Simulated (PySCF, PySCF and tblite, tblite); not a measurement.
# C6H5ClO2: conformers and averaged spectra, part 2 of 2

PySCF and tblite. Atoms count from 0.

## Step 4: Shieldings, conformer 2: PBE0/pcSseg-1

The job: settings as JSON, then the geometry in Å.

```
{"job": {"xc": "PBE0", "basis": "pcSseg-1", "kind": "nmr", "pop": false}, "charge": 0, "multiplicity": 1}
C      3.023855    -0.677699    -0.411869
C      1.863532    -0.398219    -0.275736
C      0.508003    -0.024634    -0.112511
C     -0.428766    -0.990238    -0.076302
C     -1.881448    -0.883436     0.093288
O     -2.587857    -1.848515     0.256267
O     -2.399509     0.358493     0.042872
C      0.286419     1.445145     0.042945
Cl     1.004943     1.961327     1.609460
H      4.033715    -0.937847    -0.530402
H     -0.108032    -2.020182    -0.162755
H     -3.360414     0.306799     0.169136
H      0.812018     2.001695    -0.733861
H     -0.767138     1.706839     0.067303
```

The log of the run:

```text
coarse grid: 13416 points
cycle   1  E = -841.3268285503  dE =  1.581e+00  |g| = 9.488e-01  |ddm| = 3.784e+00
cycle   2  E = -840.9294449166  dE =  3.974e-01  |g| = 1.718e+00  |ddm| = 2.787e+00
cycle   3  E = -841.4784112779  dE = -5.490e-01  |g| = 3.396e-01  |ddm| = 2.179e+00
cycle   4  E = -841.4996836125  dE = -2.127e-02  |g| = 9.727e-02  |ddm| = 3.342e-01
cycle   5  E = -841.5011546885  dE = -1.471e-03  |g| = 3.294e-02  |ddm| = 7.887e-02
cycle   6  E = -841.5013381587  dE = -1.835e-04  |g| = 1.635e-02  |ddm| = 3.376e-02
cycle   7  E = -841.5014021651  dE = -6.401e-05  |g| = 3.472e-03  |ddm| = 1.435e-02
cycle   8  E = -841.5014046034  dE = -2.438e-06  |g| = 1.088e-03  |ddm| = 3.642e-03
final grid: 128272 points
cycle   9  E = -841.5757061178  dE = -2.674e-05  |g| = 1.165e-02  |ddm| = 5.445e-02
cycle  10  E = -841.5756521280  dE =  5.399e-05  |g| = 2.032e-02  |ddm| = 2.876e-02
cycle  11  E = -841.5757300172  dE = -7.789e-05  |g| = 3.203e-03  |ddm| = 2.008e-02
cycle  12  E = -841.5757319627  dE = -1.946e-06  |g| = 6.988e-04  |ddm| = 2.643e-03
cycle  13  E = -841.5757320481  dE = -8.534e-08  |g| = 1.965e-04  |ddm| = 5.717e-04
cycle  14  E = -841.5757320557  dE = -7.652e-09  |g| = 1.014e-04  |ddm| = 2.416e-04
cycle  15  E = -841.5757320579  dE = -2.218e-09  |g| = 1.851e-05  |ddm| = 8.199e-05
cycle  16  E = -841.5757320580  dE = -6.935e-11  |g| = 8.096e-06  |ddm| = 2.490e-05
converged SCF energy = -841.5757320580

GIAO shielding tensors (ppm)
atom      isotropic    diamagn.    paramagn.     s11        s22        s33       span
  0 C       88.246     257.989    -169.743     35.012     38.729    190.997    155.985
  1 C       98.714     251.027    -152.313     -4.369      3.882    296.630    300.999
  2 C       41.754     258.253    -216.500    -76.204     49.051    152.414    228.618
  3 C       51.734     247.469    -195.735    -47.799     71.864    131.137    178.936
  4 C       17.418     245.085    -227.667    -83.753     59.430     76.576    160.329
  5 O     -140.640     398.821    -539.461   -392.286   -266.984    237.350    629.636
  6 O      127.683     392.644    -264.961    -18.565    147.733    253.880    272.445
  7 C      138.399     242.241    -103.842    114.183    139.118    161.896     47.712
  8 Cl     808.100    1145.137    -337.037    608.795    733.885   1081.621    472.826
  9 H       28.417      33.419      -5.002     24.501     24.986     35.763     11.262
 10 H       25.228      30.109      -4.881     21.855     23.192     30.637      8.782
 11 H       25.267      28.980      -3.714     20.322     22.231     33.248     12.926
 12 H       27.728      26.961       0.767     23.485     26.110     33.588     10.103
 13 H       25.751      27.721      -1.970     19.940     23.661     33.651     13.711
```

Run time: 19 s. Hardware: 1 thread of Arm Neoverse V2, shared host; peak memory 0.78 GiB.

Key values: HOMO -7.81 eV, LUMO -2.47 eV; dipole 2.11 D.

## Step 5: Averages: properties at PBE0/pcSseg-1

The job: settings as JSON, then the geometry in Å.

```
{"job": {"study": "conf", "smiles": "C#C/C(=C/C(=O)O)CCl", "search": {"seed": 239, "n_embed": 150, "ff_keep": 22, "window": 3.0, "nmax": 10, "temps": [150, 200, 250, 298.15, 400], "t_ref": 298.15, "order": 0.0005}, "level": {"nmr": {"xc": "PBE0", "basis": "pcSseg-1"}}, "kind": "conf"}, "charge": 0, "multiplicity": 1}
C     -0.042720     2.553958     1.784163
C     -0.073709     1.608560     1.043534
C     -0.141358     0.510323     0.155486
C      0.770590    -0.475916     0.246515
C      0.828395    -1.670548    -0.598388
O      0.160966    -1.912428    -1.576951
O      1.765910    -2.523018    -0.153784
C     -1.269755     0.539683    -0.824515
Cl    -2.819681     0.688065     0.067300
H     -0.007428     3.375667     2.436201
H      1.541285    -0.426902     1.001964
H      1.794069    -3.311519    -0.717790
H     -1.198990     1.416612    -1.469844
H     -1.308254    -0.373010    -1.416057
```

The log of the run:

```text
conformer  sym    E(xTB)   E(DFT)   G(298.15 K)  weight  dipole/D
    1     C1      0.000    0.000    0.000   0.9367    2.397
    2     C1      2.255    1.748    1.596   0.0633    2.110

mean shielding (ppm) by class
class atoms           150 K      200 K      250 K   298.15 K      400 K
  0 C  0             87.522     87.531     87.546     87.565      87.61
  1 C  1             99.618     99.607     99.588     99.564     99.507
  2 C  2             36.185     36.252     36.371     36.519     36.865
  3 C  3             54.796     54.759     54.694     54.612     54.422
  4 C  4             15.201     15.227     15.275     15.334     15.471
  5 O  5             -89.61    -90.222    -91.311    -92.667    -95.838
  6 O  6            113.675    113.843    114.142    114.514    115.385
  7 C  7             140.47    140.445    140.401    140.346    140.217
  8 Cl 8            828.172    827.931    827.502    826.969    825.722
  9 H  9             28.412     28.412     28.412     28.412     28.413
 10 H  10            25.262     25.262     25.261      25.26     25.258
 11 H  11            25.446     25.444      25.44     25.436     25.425
 12 H  12,13          26.42     26.423      26.43     26.439     26.459
```

The search (ETKDG and KDG, MMFF94s, GFN2-xTB) embedded 150 structures, kept 2 distinct ones after the force field and 2 after xTB; 2 were carried on (window 3.0 kcal/mol at the search's own energies). Energies: PBE0/pcSseg-1 with D3(BJ).

Conformer by conformer (298 K):

| no. | group | mirror pair | ΔE xTB | ΔE DFT | ΔG | weight (%) | μ (D) | C2–C3–C4–O6 (°) | O5–C4–O6–H11 (°) | C3–C2–C7–Cl8 (°) | A, B, C (GHz) |
| --- | --- | --- | --- | --- | --- | --- | --- | --- | --- | --- | --- |
| 1 | C1 | yes | 0.00 | 0.00 | 0.00 | 93.7 | 2.40 | -173 | -1 | 123 | 2.04, 0.86, 0.64 |
| 2 | C1 | yes | 2.25 | 1.75 | 1.60 | 6.3 | 2.11 | 9 | 1 | 111 | 1.91, 0.90, 0.66 |

Energies in kcal/mol. ΔG holds xTB vibrations and rotation, symmetry numbers and mirror pairs.

Weights (%) by temperature:

| no. | 150 K | 200 K | 250 K | 298 K | 400 K |
| --- | --- | --- | --- | --- | --- |
| 1 | 99.6 | 98.4 | 96.3 | 93.7 | 87.5 |
| 2 | 0.4 | 1.6 | 3.7 | 6.3 | 12.5 |

How the weights hang on the way they are made:

| scheme | 1 | 2 | mean μ (D) |
| --- | --- | --- | --- |
| DFT free energy | 94 | 6 | 2.38 |
| DFT energy, symmetry counted | 95 | 5 | 2.38 |
| DFT energy alone | 95 | 5 | 2.38 |
| xTB energy, symmetry counted | 98 | 2 | 2.39 |
| xTB free energy | 97 | 3 | 2.39 |
| lowest conformer only | 100 | 0 | 2.40 |
| equal weights | 50 | 50 | 2.25 |

Shifts against references run at the same level (13C TMS 186.9, 35Cl HCl 950, 17O H2O 336.1, 1H TMS 31.72 ppm of shielding), by class of atoms, at 298 K:

| atoms | environment | no. 1 | no. 2 | average |
| --- | --- | --- | --- | --- |
| C4 | carboxylic acid carbon | 171.7 | 169.5 | 171.6 |
| C2 | β carbon of a C=C–C=O unit | 150.8 | 145.2 | 150.4 |
| C3 | α carbon of a C=C–C=O unit | 132.1 | 135.2 | 132.3 |
| C0 | terminal alkyne carbon | 99.4 | 98.7 | 99.4 |
| C1 | alkyne carbon | 87.3 | 88.2 | 87.4 |
| C7 | allylic sp3 CH2 bonded to Cl | 46.4 | 48.5 | 46.6 |
| H10 | hydrogen on an α carbon of a C=C–C=O unit | 6.45 | 6.49 | 6.46 |
| H11 | hydrogen on an acid hydroxyl oxygen | 6.27 | 6.45 | 6.28 |
| H12, H13 | hydrogen on an allylic sp3 CH2 bonded to Cl | 5.30 | 4.98 | 5.28 |
| H9 | hydrogen on a terminal alkyne carbon | 3.30 | 3.30 | 3.30 |
| O5 | carbonyl oxygen | 425.5 | 476.7 | 428.7 |
| O6 | acid hydroxyl oxygen | 222.5 | 208.4 | 221.6 |
| Cl8 | chlorine bonded to C | 122 | 142 | 123 |

Effective distances for nuclear Overhauser effects, ⟨r⁻⁶⟩^(−1/6) over all pairs of two classes (Å): H10···H11 3.39; H10···H12 3.90; H11···H12 4.40.

## Step 6: Results

What follows sums up all 2 parts.

```
                           quantity                                                value
                         conformers  2; the first in weight is no. 1 (C1), 94 % at 298 K
            root-mean-square dipole                                               2.38 D
averaged 13C shifts (PBE0/pcSseg-1)            171.6, 150.4, 132.3, 99.4, 87.4, 46.6 ppm
 averaged 1H shifts (PBE0/pcSseg-1)                           6.46, 6.28, 5.28, 3.30 ppm
```

**Reading.** Conformer 1 leads with 94 % at 298 K, and its share goes from 100 % at 150 K to 87 % at 400 K. Among conformers over 5 %, C2 differs by 5.6 ppm, while the average moves by 0.7 ppm from 150 to 400 K. Protons on O, N, S or Se exchange and bind to solvent, so their values hold for the lone molecule only.
